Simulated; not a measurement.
**In(py)Cl3 (C₅H₅Cl₃InN): reading failed and doubtful runs**

Aim: try 1 input for In(py)Cl3 (C₅H₅Cl₃InN) as typed, read how each ends, and find what has to change.

Computed with an electronic-structure code, Gaussian basis. Level: the settings change from run to run.

3 further runs of the same task are left out: 3 set aside as unsound or not needed. Runs told in other sessions of the task aren't counted.

## (1) The geometry

The structure was relaxed beforehand with PBE-D4/def2-SVP. In takes a core potential in def2 sets; no spin-orbit term is included.

15 atoms, charge 0, spin multiplicity 1.

Atoms are counted from 1 here; the program's logs count them from 0.

Bond lengths: In1–N2 2.299 Å, In1–Cl13 2.379 Å, In1–Cl14 2.368 Å, In1–Cl15 2.378 Å, N2–C3 1.349 Å, N2–C7 1.349 Å, C3–C4 1.399 Å, C3–H8 1.103 Å, C4–C5 1.403 Å, C4–H9 1.099 Å, C5–C6 1.403 Å, C5–H10 1.101 Å, C6–C7 1.399 Å, C6–H11 1.099 Å, C7–H12 1.103 Å. Angles: N2–In1–Cl13 96.8°, N2–In1–Cl14 104.1°, N2–In1–Cl15 96.8°, Cl13–In1–Cl14 115.9°, Cl13–In1–Cl15 120.8°, Cl14–In1–Cl15 115.9°, In1–N2–C3 119.8°, In1–N2–C7 119.7°, C3–N2–C7 120.4°, N2–C3–C4 121.4°, N2–C3–H8 115.9°, C4–C3–H8 122.7°, C3–C4–C5 118.8°, C3–C4–H9 119.7°, C5–C4–H9 121.5°, C4–C5–C6 119.2°, C4–C5–H10 120.4°, C6–C5–H10 120.4° and more.

## (2) Try 1

Input file in.yaml:

```yaml
crystal:
  periodic: [false, false, false]
  atoms:
    - {symbol: Xx, position_ang: [-0.011485, 0.030254, -2.769590]}
    - {symbol: N, position_ang: [0.009299, -0.014183, -0.471593]}
    - {symbol: C, position_ang: [1.038442, 0.540674, 0.200826]}
    - {symbol: C, position_ang: [1.063263, 0.571418, 1.599109]}
    - {symbol: C, position_ang: [-0.007463, 0.004837, 2.306544]}
    - {symbol: C, position_ang: [-1.063363, -0.583010, 1.594240]}
    - {symbol: C, position_ang: [-1.018867, -0.576485, 0.196131]}
    - {symbol: H, position_ang: [1.856839, 0.943712, -0.418582]}
    - {symbol: H, position_ang: [1.915514, 1.030944, 2.119416]}
    - {symbol: H, position_ang: [-0.015932, 0.015572, 3.407053]}
    - {symbol: H, position_ang: [-1.914896, -1.048201, 2.110746]}
    - {symbol: H, position_ang: [-1.800396, -1.042627, -0.426474]}
    - {symbol: Cl, position_ang: [2.347987, 0.037913, -3.071343]}
    - {symbol: Cl, position_ang: [-1.126799, 2.051859, -3.297717]}
    - {symbol: Cl, position_ang: [-1.272133, -1.962677, -3.078756]}
basis:
  gaussian: {orbitals: def2-TZVPP}
hamiltonian: {xc: {name: HF}}
scf: {omitted_lower_state_checks: [starts]}
```

The run is started by

```
$ dft run in.yaml --threads 4 --pin off --events-out ev --progress --plain --max-ram 6963MiB
```

Output:

```text
Error: YAML parse error: error: line 4 column 16: `Xx` is not an element symbol (H … Og, case-exact)
 --> <input>:4:16
  |
2 |   periodic: [false, false, false]
3 |   atoms:
4 |     - {symbol: Xx, position_ang: [-0.011485, 0.030254, -2.769590]}
  |                ^ `Xx` is not an element symbol (H … Og, case-exact)
5 |     - {symbol: N, position_ang: [0.009299, -0.014183, -0.471593]}
6 |     - {symbol: C, position_ang: [1.038442, 0.540674, 0.200826]}
  |
```

Run time: 0.05 s. Hardware: 4 threads of INTEL XEON PLATINUM 8581C at 2.30GHz, shared host.

What is wrong: The program refused the input. An element symbol is wrong. Cure: correct the symbol.

## (3) How the tries ended

| try | level | ended | cause | time |
| --- | --- | --- | --- | --- |
| 1 | HF/def2-TZVPP | refused | an element symbol is wrong | 0.05 s |

1 refused. A refusal costs next to no computing time.

Hardware: 4 threads of Arm Neoverse V2. The machine was shared, and the program was a development build.
